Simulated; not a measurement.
# ZrOs2: one candidate structure

Where does ZrOs2 go from the start given, MoSi2 (C11b) type (I4/mmm, No. 139)?

Method: DFT PBE, scalar-relativistic, plane waves, PAW.

**1. The structure to begin with**

The structure is tetragonal, space group I4/mmm (No. 139). The conventional cell has a = 3.415 Å, b = 3.415 Å, c = 8.378 Å, α = 90.00°, β = 90.00°, γ = 90.00°. Zr (site symmetry 4/mmm) has 10 Os at 2.78 to 2.81 Å as nearest neighbours. Os (site symmetry 4mm) has 5 Os at 2.76 to 2.80 Å and 5 Zr at 2.78 to 2.81 Å as nearest neighbours.

Coordinates:

```
CELL_PARAMETERS angstrom
-1.70765 1.70765 4.18909
1.70765 -1.70765 4.18909
1.70765 1.70765 -4.18909
ATOMIC_POSITIONS crystal
Zr 0.00000 0.00000 0.00000
Os 0.66500 0.66500 0.00000
Os 0.33500 0.33500 0.00000
```

**2. Probe: one point at the start**

The input, input.yaml:

```yaml
crystal:
  lattice:
    - [-1.7076536278, 1.7076536278, 4.1890878057]
    - [1.7076536278, -1.7076536278, 4.1890878057]
    - [1.7076536278, 1.7076536278, -4.1890878057]
  atoms:
    - { symbol: Zr, position: [0.0, 0.0, 0.0] }
    - { symbol: Os, position: [0.665, 0.665, 0.0] }
    - { symbol: Os, position: [0.335, 0.335, 0.0] }
basis:
  ecutwfc: 420
kpoints:
  mp_grid: { grid: [8, 8, 8] }
hamiltonian:
  xc: pbe
scf:
  occupations: { method: gaussian, width: 0.1 }
  lower_state_search: "off"
output:
  forces: true
  stress: true
  eigenvalues: true
```

The run is started by

```console
dft run input.yaml --threads 1 --pin off --max-ram 2560MiB --backend cpu --events-out ev --progress --plain --runs-dir out
```

The log of the run (excerpt; [...] marks lines left out):

```text
Warning: RAYON_NUM_THREADS=1 ignored (pool sized by the plan → 1); use --threads N
[...]
Pseudopotentials: kind: paw
Pseudopotential: Zr, paw, valence charge 12, recommended cutoff 420 eV (normal), Zr.paw
Pseudopotential: Os, paw, valence charge 16, recommended cutoff 420 eV (normal), Os.paw
Functional definition: PBE
[...]
Crystal: 3 atoms, lattice volume = 48.863 Å³
Basis set: ecut = 420 eV, 927 PW (Γ), FFT grids on a1+a3, a2+a3, a3, exchange–correlation on 48×48×72 points (8 copies of the dense FFT grid, shifted against one another)
Bands: 27, of which v1, the nominal top of the filled ones, is band 22 counted from 1 (21 counted from 0)
Symmetry: 16 space group operations
Space group: I4/mmm (ITA 139), of the structure as read, at distance tolerance 3.7e-5 Å
k-points: 59 of 512
[...]
SCF iter   1: F=—  HF=-26952.038770 eV  |F-HF|=—  |Δ(HF+E_count)|=         —  Δρ=8.05e-3  dr2=2.20e-2  ethr=1.77e-3  ⟨swp⟩=4.5  Hψ=5512  notcnv=0
[...]
SCF iter   6: F=-26952.037701 eV  HF=-26952.037701 eV  |F-HF|=3.97e-9  |Δ(HF+E_count)|=   7.48e-9  Δρ=3.84e-6  dr2=8.47e-9  ethr=2.27e-10  ⟨swp⟩=4.5  Hψ=5497  notcnv=0
[...]
SCF converged after 6 iterations
Free energy (F): -26952.037701 eV
[...]
E sigma→0 (E₀):  -26952.024036 eV
Entropy (-TS):   -0.027330 eV (-9.110 meV/atom)
Fermi energy:    21.338035 eV
[...]
--- Forces (eV/Å), atoms counted from 1 ---
  atom   1  Zr     0.00000000     0.00000000     0.00000000
  atom   2  Os     0.00000000    -0.00000000     0.17669078
  atom   3  Os    -0.00000000    -0.00000000    -0.17669078
[...]
--- Stress (GPa, compression-positive) ---
        4.410334       0.000000      -0.000000
        0.000000       4.410334       0.000000
        0.000000       0.000000      17.467043
  P = ⅓ Tr σ = 8.7626 GPa (87.626 kbar)
--- Band table (eV; the first three rows and the last of 59) ---
  k-point 0: bands = ["-64.6941", "-64.6403", "-26.8047", "-24.2835", "-24.2230", "-24.2230", "-24.0041", "-24.0041", "-23.9179", "-5.0508", "-4.8061", "-4.8061", "12.6777", "16.6947", "17.6539", "18.0799", "18.0958", "18.1174", "19.6741", "19.6741", "19.7985", "19.7985", "21.1183", [...]
[...]
```

It took 4 s on 1 thread of Arm Neoverse V1, shared host; peak memory 0.35 GiB.

The probe gives pressure 8.8 GPa, largest force 0.18 eV/Å, gap on this mesh none (metal). With stress or forces this large, a rough relaxation on a coarse mesh goes ahead of the careful one.

**3. Coarse relaxation**

input.yaml: that of step 2 with these lines changed.

```diff
@@ -22 +22,6 @@
   eigenvalues: true
+relax:
+  adjacent_minimum: "off"
+  f_tol: 0.04
+  max_steps: 70
+  cell: { stress_tol: 0.4 }
```

The run is started by

```console
dft run input.yaml --threads 1 --pin off --max-ram 2560MiB --backend cpu --events-out ev --progress --plain --runs-dir out
```

The log of the run:

```text
Warning: RAYON_NUM_THREADS=1 ignored (pool sized by the plan → 1); use --threads N
basis.fft_grid_basis auto: the FFT boxes are laid along the combinations [[1, 0, 1], [0, 1, 1], [0, 0, 1]] of the cell's own vectors, 3.415, 3.415 and 4.835 Å long. The dense box has 24×24×36 points. Along the cell's own vectors, as sized, it would have 36×36×36, 2.25 times as many. Of the 16 symmetry operations that the crystal satisfies within crystal.symmetry.tolerance (time reversal apart; of a slab, those that keep its plane) the dense box along the cell's own vectors carries 16, and the one as laid loses 12 of those. basis.fft_grid_basis: typed keeps the cell's own vectors: state it where this run's energies or levels are differenced outside the engine with another run's, or held beside a run that keeps those vectors.
Engine: dft, aarch64-unknown-linux-gnu
[... 4 set-up lines as earlier in the session ...]
  parameter kappa = 0.804
  parameter beta = 0.06672455060314922
  exchange = pbe_x(kappa = kappa, mu = beta*pi^2/3)
  correlation = pbe_c(beta = beta)
Crystal: 3 atoms, lattice volume = 48.863 Å³
Basis set: ecut = 420 eV, 927 PW (Γ), FFT grids on a1+a3, a2+a3, a3, exchange–correlation on 48×48×72 points (8 copies of the dense FFT grid, shifted against one another)
Bands: 27, of which v1, the nominal top of the filled ones, is band 22 counted from 1 (21 counted from 0)
[... 2 set-up lines as earlier in the session ...]
k-points: 59 of 512
Non-local potential: Zr, projectors of the file, l = 0: 3, l = 1: 2, l = 2: 2, l = 3: 2
Non-local potential: Os, projectors of the file, l = 0: 3, l = 1: 2, l = 2: 2, l = 3: 1
PAW form: soft (Blöchl's): semilocal exchange-correlation on the pseudo side does not see the compensation charge
PAW one-centre angular grid: Zr, 590 points (default); XC on 64 Gauss nodes
PAW one-centre angular grid: Os, 590 points (default); XC on 64 Gauss nodes
Initial density: superposition of atomic densities (neutral atoms: chi_scale 0, normalization atom), corrected by the library's trained network
Initial wavefunctions: pseudopotential atomic-orbital guess
Functional: x = pbe(κ = 0.804, μ = 0.2195149727645171), c = pbe(β = 0.06672455060314922)
SCF iter   1: F=—  HF=-26952.038770 eV  |F-HF|=—  |Δ(HF+E_count)|=         —  Δρ=8.05e-3  dr2=2.20e-2  ethr=1.77e-3  ⟨swp⟩=4.5  Hψ=5512  notcnv=0
preconditioner: auto → Kerker (q_TF=auto, 2.681 Å⁻¹)  [metal: Δε(μ)=0.019 eV  Ē_g=10.352 eV  σ=0.100 eV  W_gap=0.10  n_scr=14 (ndim 8)  ℏωp=27.1 eV  f_vac=0.000  D(μ)=5.28/eV (n_scr^D=76)]
SCF iter   2: F=—  HF=-26952.037534 eV  |F-HF|=—  |Δ(HF+E_count)|=   1.24e-3  Δρ=3.47e-3  dr2=3.57e-3  ethr=4.99e-5  ⟨swp⟩=1.1  Hψ=2094  notcnv=0
SCF iter   3: F=—  HF=-26952.037660 eV  |F-HF|=—  |Δ(HF+E_count)|=   1.26e-4  Δρ=7.42e-4  dr2=1.26e-4  ethr=8.11e-6  ⟨swp⟩=2.4  Hψ=2089  notcnv=0
SCF iter   4: F=—  HF=-26952.037707 eV  |F-HF|=—  |Δ(HF+E_count)|=   4.70e-5  Δρ=9.40e-5  dr2=2.93e-6  ethr=2.86e-7  ⟨swp⟩=2.3  Hψ=2097  notcnv=0
SCF iter   5: F=—  HF=-26952.037701 eV  |F-HF|=—  |Δ(HF+E_count)|=   5.89e-6  Δρ=2.01e-5  dr2=2.12e-7  ethr=6.65e-9  ⟨swp⟩=2.4  Hψ=2432  notcnv=0
SCF iter   6: F=-26952.037701 eV  HF=-26952.037701 eV  |F-HF|=3.97e-9  |Δ(HF+E_count)|=   7.48e-9  Δρ=3.84e-6  dr2=8.47e-9  ethr=2.27e-10  ⟨swp⟩=4.5  Hψ=5497  notcnv=0
SCF 1 converged in 6 iterations: F = -26952.037701 eV  dr2 = 8.47e-9
relax step   1: F+E_penalty+E_count = -26952.03770125 eV  Δ(F+E_penalty+E_count) = +0.000e0 eV  max|allowed force component| = 1.767e-1 eV/Å  Δτ_max = 0.0000 Å  P = +8.763 GPa  Ω = 48.863 Å³  (6 SCF iters, dr2 threshold 1.00e-7 eV, accepted)
Crystal: 3 atoms, lattice volume = 52.131 Å³
Basis set: ecut = 420 eV, 1039 PW (Γ), FFT grids on a1+a3, a2+a3, a3, exchange–correlation on 48×48×72 points (8 copies of the dense FFT grid, shifted against one another)
Initial density: handed on by an earlier stage of this run
Initial wavefunctions: those handed on with the density
iter 1 solved again at ethr=4.91e-4 eV; its pass at ethr=3.10e-3 eV (dr2=2.16e-1 eV) is discarded
SCF iter   1: F=—  HF=-26952.176079 eV  |F-HF|=—  |Δ(HF+E_count)|=         —  Δρ=1.65e-2  dr2=2.17e-1  ethr=4.91e-4  ⟨swp⟩=1.0  Hψ=7848  notcnv=0
preconditioner: auto → Kerker (q_TF=auto, 2.652 Å⁻¹)  [metal: Δε(μ)=0.021 eV  Ē_g=4.683 eV  σ=0.100 eV  W_gap=0.12  n_scr=14 (ndim 8)  ℏωp=23.0 eV  f_vac=0.000  D(μ)=5.99/eV (n_scr^D=78)]
SCF iter   2: F=—  HF=-26952.152700 eV  |F-HF|=—  |Δ(HF+E_count)|=   2.34e-2  Δρ=8.01e-3  dr2=5.26e-2  ethr=4.91e-4  ⟨swp⟩=1.0  Hψ=1593  notcnv=0
SCF iter   3: F=—  HF=-26952.145398 eV  |F-HF|=—  |Δ(HF+E_count)|=   7.30e-3  Δρ=1.38e-3  dr2=6.58e-4  ethr=1.20e-4  ⟨swp⟩=1.9  Hψ=1778  notcnv=0
SCF iter   4: F=—  HF=-26952.145339 eV  |F-HF|=—  |Δ(HF+E_count)|=   5.98e-5  Δρ=2.16e-4  dr2=2.96e-5  ethr=1.49e-6  ⟨swp⟩=2.1  Hψ=2149  notcnv=0
SCF iter   5: F=—  HF=-26952.145331 eV  |F-HF|=—  |Δ(HF+E_count)|=   8.03e-6  Δρ=5.61e-5  dr2=1.70e-6  ethr=6.73e-8  ⟨swp⟩=2.1  Hψ=2098  notcnv=0
SCF iter   6: F=-26952.145330 eV  HF=-26952.145330 eV  |F-HF|=5.05e-9  |Δ(HF+E_count)|=   1.41e-7  Δρ=5.98e-6  dr2=1.65e-8  ethr=6.82e-10  ⟨swp⟩=5.1  Hψ=6609  notcnv=0
SCF 2 converged in 6 iterations: F = -26952.145330 eV  dr2 = 1.65e-8
relax step   2: F+E_penalty+E_count = -26952.14533040 eV  Δ(F+E_penalty+E_count) = -1.076e-1 eV  max|allowed force component| = 1.234e-1 eV/Å  Δτ_max = 0.0094 Å  P = -7.111 GPa  Ω = 52.131 Å³  energy of the carried Pulay correction = -1.256e-3 eV  (6 SCF iters, dr2 threshold 3.00e-7 eV, accepted)
Crystal: 3 atoms, lattice volume = 51.013 Å³
Basis set: ecut = 420 eV, 995 PW (Γ), FFT grids on a1+a3, a2+a3, a3, exchange–correlation on 48×48×72 points (8 copies of the dense FFT grid, shifted against one another)
iter 1 solved again at ethr=1.53e-4 eV; its pass at ethr=3.10e-3 eV (dr2=6.72e-2 eV) is discarded
SCF iter   1: F=—  HF=-26952.289901 eV  |F-HF|=—  |Δ(HF+E_count)|=         —  Δρ=1.07e-2  dr2=6.62e-2  ethr=1.53e-4  ⟨swp⟩=1.0  Hψ=7984  notcnv=0
preconditioner: auto → Kerker (q_TF=auto, 2.662 Å⁻¹)  [metal: Δε(μ)=0.010 eV  Ē_g=4.751 eV  σ=0.100 eV  W_gap=0.06  n_scr=14 (ndim 8)  ℏωp=23.3 eV  f_vac=0.000  D(μ)=4.61/eV (n_scr^D=60)]
SCF iter   2: F=—  HF=-26952.282583 eV  |F-HF|=—  |Δ(HF+E_count)|=   7.32e-3  Δρ=5.77e-3  dr2=2.05e-2  ethr=1.50e-4  ⟨swp⟩=1.0  Hψ=1593  notcnv=0
SCF iter   3: F=—  HF=-26952.279202 eV  |F-HF|=—  |Δ(HF+E_count)|=   3.38e-3  Δρ=5.87e-4  dr2=1.51e-4  ethr=4.66e-5  ⟨swp⟩=2.0  Hψ=2127  notcnv=0
SCF iter   4: F=—  HF=-26952.279181 eV  |F-HF|=—  |Δ(HF+E_count)|=   2.18e-5  Δρ=1.17e-4  dr2=7.03e-6  ethr=3.43e-7  ⟨swp⟩=2.1  Hψ=2092  notcnv=0
iter 5 did not close the SCF: its close was put off for the readings that it lacked (scf_convergence_deferred on its scf_iter line)
SCF iter   5: F=-26952.279180 eV  HF=-26952.279180 eV  |F-HF|=8.05e-9  |Δ(HF+E_count)|=   7.39e-7  Δρ=2.76e-5  dr2=2.28e-7  ethr=1.60e-8  ⟨swp⟩=2.3  Hψ=2193  notcnv=0
SCF iter   6: F=-26952.279180 eV  HF=-26952.279180 eV  |F-HF|=1.16e-9  |Δ(HF+E_count)|=   1.49e-8  Δρ=5.08e-6  dr2=9.02e-9  ethr=5.18e-10  ⟨swp⟩=2.5  Hψ=5433  notcnv=0
SCF 3 converged in 6 iterations: F = -26952.279180 eV  dr2 = 9.02e-9
relax step   3: F+E_penalty+E_count = -26952.27917989 eV  Δ(F+E_penalty+E_count) = -1.338e-1 eV  max|allowed force component| = 6.218e-1 eV/Å  Δτ_max = 0.0276 Å  P = -3.149 GPa  Ω = 51.013 Å³  energy of the carried Pulay correction = -8.355e-4 eV  (6 SCF iters, dr2 threshold 3.00e-7 eV, accepted)
[... 11 lines left out ...]
relax step   4: F+E_penalty+E_count = -26952.35643917 eV  Δ(F+E_penalty+E_count) = -7.726e-2 eV  max|allowed force component| = 7.634e-1 eV/Å  Δτ_max = 0.0195 Å  P = +0.099 GPa  Ω = 50.183 Å³  energy of the carried Pulay correction = -5.172e-4 eV  (6 SCF iters, dr2 threshold 3.00e-7 eV, accepted)
[... 11 lines left out ...]
relax step   5: F+E_penalty+E_count = -26952.29857513 eV  Δ(F+E_penalty+E_count) = +5.786e-2 eV  max|allowed force component| = 1.063e0 eV/Å  Δτ_max = 0.0772 Å  P = +3.879 GPa  Ω = 49.524 Å³  energy of the carried Pulay correction = -2.608e-4 eV  (6 SCF iters, dr2 threshold 3.00e-7 eV, rejected (line search))
[... 11 lines left out ...]
relax step   6: F+E_penalty+E_count = -26952.39927191 eV  Δ(F+E_penalty+E_count) = -4.283e-2 eV  max|allowed force component| = 1.629e-1 eV/Å  Δτ_max = 0.0330 Å  P = -0.327 GPa  Ω = 50.225 Å³  energy of the carried Pulay correction = -5.335e-4 eV  (7 SCF iters, accepted)
[... 11 lines left out ...]
relax step   7: F+E_penalty+E_count = -26952.40164514 eV  Δ(F+E_penalty+E_count) = -2.373e-3 eV  max|allowed force component| = 2.821e-2 eV/Å  Δτ_max = 0.0076 Å  P = +0.067 GPa  Ω = 50.146 Å³  energy of the carried Pulay correction = -5.029e-4 eV  (6 SCF iters, dr2 threshold 3.00e-7 eV, accepted)
[... 11 lines left out ...]
relax step   8: F+E_penalty+E_count = -26952.40672150 eV  Δ(F+E_penalty+E_count) = -5.076e-3 eV  max|allowed force component| = 2.605e-2 eV/Å  Δτ_max = 0.0000 Å  P = +0.299 GPa  Ω = 50.146 Å³  stress off target by 4.70e-1 GPa  SCF on the basis re-selected at this cell (its energy is not comparable with the rows above)  (6 SCF iters)
[... 13 lines left out ...]
relax step   9: F+E_penalty+E_count = -26952.40681956 eV  Δ(F+E_penalty+E_count) = -9.806e-5 eV  max|allowed force component| = 8.466e-3 eV/Å  Δτ_max = 0.0016 Å  P = -0.097 GPa  Ω = 50.229 Å³  energy of the carried Pulay correction = -3.160e-5 eV  (6 SCF iters, dr2 threshold 3.00e-7 eV, accepted)
iter 1 solved again at ethr=1.46e-8 eV; its pass at ethr=3.10e-3 eV (dr2=6.43e-6 eV) is discarded
SCF iter   1: F=—  HF=-26952.406849 eV  |F-HF|=—  |Δ(HF+E_count)|=         —  Δρ=7.50e-5  dr2=6.00e-8  ethr=1.46e-8  ⟨swp⟩=3.1  Hψ=10231  notcnv=0
preconditioner: auto → Kerker (q_TF=auto, 2.669 Å⁻¹)  [metal: Δε(μ)=0.009 eV  Ē_g=4.886 eV  σ=0.100 eV  W_gap=0.05  n_scr=12 (ndim 8)  ℏωp=23.4 eV  f_vac=0.000  D(μ)=3.41/eV (n_scr^D=32)]
SCF iter   2: F=—  HF=-26952.406849 eV  |F-HF|=—  |Δ(HF+E_count)|=   1.53e-8  Δρ=3.81e-5  dr2=1.55e-8  ethr=1.36e-10  ⟨swp⟩=1.9  Hψ=1868  notcnv=0
iter 3 did not close the SCF: its close was put off for the readings that it lacked (scf_convergence_deferred on its scf_iter line)
SCF iter   3: F=-26952.406851 eV  HF=-26952.406851 eV  |F-HF|=1.82e-11  |Δ(HF+E_count)|=   1.57e-6  Δρ=2.31e-7  dr2=2.07e-11  ethr=3.52e-11  ⟨swp⟩=1.0  Hψ=1593  notcnv=0
iter 4 did not close the SCF: its close was put off for the readings that it lacked (scf_convergence_deferred on its scf_iter line)
SCF iter   4: F=-26952.406851 eV  HF=-26952.406851 eV  |F-HF|=7.28e-12  |Δ(HF+E_count)|=  7.28e-12  Δρ=8.40e-8  dr2=3.09e-12  ethr=1.00e-12  ⟨swp⟩=1.0  Hψ=1594  notcnv=0
iter 5 did not close the SCF: its close was put off for the readings that it lacked (scf_convergence_deferred on its scf_iter line)
SCF iter   5: F=-26952.406851 eV  HF=-26952.406851 eV  |F-HF|=3.64e-12  |Δ(HF+E_count)|=  3.64e-12  Δρ=1.25e-8  dr2=7.08e-14  ethr=1.00e-12  ⟨swp⟩=1.0  Hψ=1593  notcnv=0
iter 6 did not close the SCF: its close was put off for the readings that it lacked (scf_convergence_deferred on its scf_iter line)
SCF iter   6: F=-26952.406851 eV  HF=-26952.406851 eV  |F-HF|=3.64e-12  |Δ(HF+E_count)|=  3.64e-12  Δρ=3.03e-9  dr2=3.00e-15  ethr=1.00e-12  ⟨swp⟩=1.0  Hψ=1593  notcnv=0
SCF iter   7: F=-26952.406851 eV  HF=-26952.406851 eV  |F-HF|=1.09e-11  |Δ(HF+E_count)|=  7.28e-12  Δρ=5.60e-10  dr2=2.00e-16  ethr=1.00e-12  ⟨swp⟩=1.0  Hψ=3422  notcnv=0
SCF 10 converged in 7 iterations: F = -26952.406851 eV  dr2 = 2.00e-16
relax step  10: F+E_penalty+E_count = -26952.40685054 eV  Δ(F+E_penalty+E_count) = -3.098e-5 eV  max|allowed force component| = 8.468e-3 eV/Å  Δτ_max = 0.0000 Å  P = -0.099 GPa  Ω = 50.229 Å³  stress off target by 1.45e-1 GPa  SCF on the basis re-selected at this cell (its energy is not comparable with the rows above)  (7 SCF iters)
basis re-selected at this cell: Δ(F+E_penalty+E_count) = -3.098e-5 eV, ΔP = -0.001 GPa vs the last step (what re-selecting the basis moved, of the pressure what is left beyond the Pulay correction that the steps carried, after the strain that the cell walked since its last selection, with what the two solves' SCF thresholds leave and, on support functions, any second-order correction that the steps lacked; it is no measure of the basis error at this ecutwfc). This SCF's stress stands 1.45e-1 GPa from its target on what of the cell is left free (relax.cell.stress_tol is 4.00e-1 GPa) and its largest allowed force component is 8.47e-3 eV/Å (relax.f_tol is 4.00e-2 eV/Å): within both
SCF converged after 7 iterations
Free energy (F): -26952.406851 eV
Harris-Foulkes:  -26952.406851 eV  (|F-HF|=1.09e-11)
Internal energy: -26952.389810 eV  (E = F + TS)
E sigma→0 (E₀):  -26952.398330 eV
Entropy (-TS):   -0.017040 eV (-5.680 meV/atom)
Fermi energy:    20.820377 eV
--- Per-component energies (eV) ---
  E_band       = -295.768615
  E_kinetic    = 1461.279097
  E_local      = -2472.408084  (includes V_loc(G=0)·N_el)
  E_nonlocal   = 74.544445
  E_hartree    = 949.617409
  E_xc         = -695.447106
  E_vxc        = -759.392648  (∫ρ·V_xc dr)
  E_paw        = -20977.249534  (= ΣΔE_a)
  E_vpaw       = -499.026144  (= ΣTr[D̂ρ^β])
  E_aug_tail   = -0.000099  (compensation charges beyond the density's cutoff)
  E_ewald      = -5292.725938
  E_smearing   = -0.017040  (= −TS)
  E_closure    = 0.000000  (closes the sum)
  Σ components = -26952.406851   (vs F -26952.406851, Δ=0.00e0)
--- Forces (eV/Å), atoms counted from 1 ---
  atom   1  Zr     0.00000000     0.00000000     0.00000000
  atom   2  Os     0.00000000     0.00000000    -0.00846753
  atom   3  Os    -0.00000000    -0.00000000     0.00846753
  max |Σ_I F_I| component: 5.20e-18 eV/Å
--- Stress (GPa, compression-positive) ---
       -0.075434       0.000000       0.000000
        0.000000      -0.075434      -0.000000
        0.000000      -0.000000      -0.145421
  P = ⅓ Tr σ = -0.0988 GPa (-0.988 kbar)
--- Band table (eV; the first three rows and the last of 59) ---
  k-point 0: bands = ["-65.3769", "-65.3400", "-27.5631", "-24.9298", "-24.8273", "-24.8273", "-24.6903", "-24.6553", "-24.6553", "-5.7515", "-5.4417", "-5.4417", "12.1194", "16.0964", "16.3974", "16.7727", "16.8493", "18.6176", "18.6318", "18.6318", "20.0474", "20.0474", "21.0995", "21.6267", "22.7985", "22.7985", "22.8018"]
  k-point 1: bands = ["-65.3736", "-65.3418", "-27.5504", "-24.9434", "-24.8433", "-24.8391", "-24.6705", "-24.6680", "-24.6619", "-5.7301", "-5.5183", "-5.5091", "12.7579", "16.3162", "16.6606", "16.9893", "17.0376", "18.4251", "18.4691", "18.5037", "19.0319", "20.0731", "20.2799", "21.6610", "22.7125", "22.8588", "22.9691"]
  k-point 2: bands = ["-65.3659", "-65.3462", "-27.5166", "-24.9512", "-24.8819", "-24.8385", "-24.7277", "-24.6775", "-24.6513", "-5.6888", "-5.6825", "-5.6673", "14.1669", "16.7260", "16.8379", "16.9001", "17.6918", "17.7161", "18.0266", "18.1802", "18.7041", "20.7520", "20.9155", "21.6642", "22.8218", "22.8678", "23.6906"]
  k-point 58: bands = ["-65.3743", "-65.3426", "-27.5694", "-24.8824", "-24.8353", "-24.8353", "-24.7286", "-24.6472", "-24.6472", "-5.7762", "-5.4395", "-5.4395", "13.8078", "15.0752", "15.2065", "15.2858", "18.2538", "18.2538", "18.6515", "19.1059", "19.7143", "19.7143", "20.1942", "21.4108", "21.4622", "24.9339", "25.2475"]
--- Relaxed structure (8 steps of the walk, 7 accepted, 2 SCFs on fresh bases) ---
  F+E_penalty+E_count = -26952.40685054 eV   max|allowed force component| = 8.468e-3 eV/Å   (the final SCF, on the basis selected at the relaxed cell)
  cell:  # Å, volume = 50.2289 Å³
    - [-1.6230451309367326, 1.6230451309367326, 4.76686121859167]
    - [1.6230451309367326, -1.6230451309367326, 4.76686121859167]
    - [1.6230451309367326, 1.6230451309367326, -4.76686121859167]
  atoms:
    - { symbol: Zr, position: [-1.8117107015689107e-19, -1.811710701568914e-19, 4.934957083885881e-34] }
    - { symbol: Os, position: [0.6624435401390647, 0.6624435401390647, 6.991299539080088e-34] }
    - { symbol: Os, position: [0.33755645986093546, 0.33755645986093546, -4.033745751324003e-34] }
```

It took 47 s on 1 thread of Arm Neoverse V1, shared host; peak memory 0.38 GiB.

The steps of the relaxation:

| step | energy from step 1 (eV/cell) | largest force component (eV/Å) | pressure (GPa) | volume (Å³) |
| --- | --- | --- | --- | --- |
| 1 | 0.0000 | 0.1767 | 8.76 | 48.86 |
| 2 | -0.1076 | 0.1234 | -7.11 | 52.13 |
| 3 | -0.2415 | 0.6218 | -3.15 | 51.01 |
| 4 | -0.3187 | 0.7634 | 0.10 | 50.18 |
| 5 | -0.2609 | 1.0634 | 3.88 | 49.52 |
| 6 | -0.3616 | 0.1629 | -0.33 | 50.23 |
| 7 | -0.3639 | 0.0282 | 0.07 | 50.15 |
| 8 | -0.3690 | 0.0261 | 0.30 | 50.15 |
| 9 | -0.3691 | 0.0085 | -0.10 | 50.23 |
| 10 | -0.3691 | 0.0085 | -0.10 | 50.23 |

Step 1 is the start. Steps 8, 10 each repeat the geometry before them on a plane-wave basis chosen anew, so the energy can jump there without any move. Step 5 was tried and not accepted.

Lengths and angles in the start's conventional setting:

|  | before | after | change |
| --- | --- | --- | --- |
| a (Å) | 3.415 | 3.246 | -5.0 % |
| b (Å) | 3.415 | 3.246 | -5.0 % |
| c (Å) | 8.378 | 9.534 | +13.8 % |
| volume (Å³/atom) | 16.29 | 16.74 | +2.8 % |
| shortest distance (Å) | 2.765 | 2.769 | +0.1 % |
| space group (0.01 Å) | I4/mmm | I4/mmm | same |

The run keeps the 16 symmetry operations of the start, so it could not have lowered the symmetry.

[end of part 1 of 2]
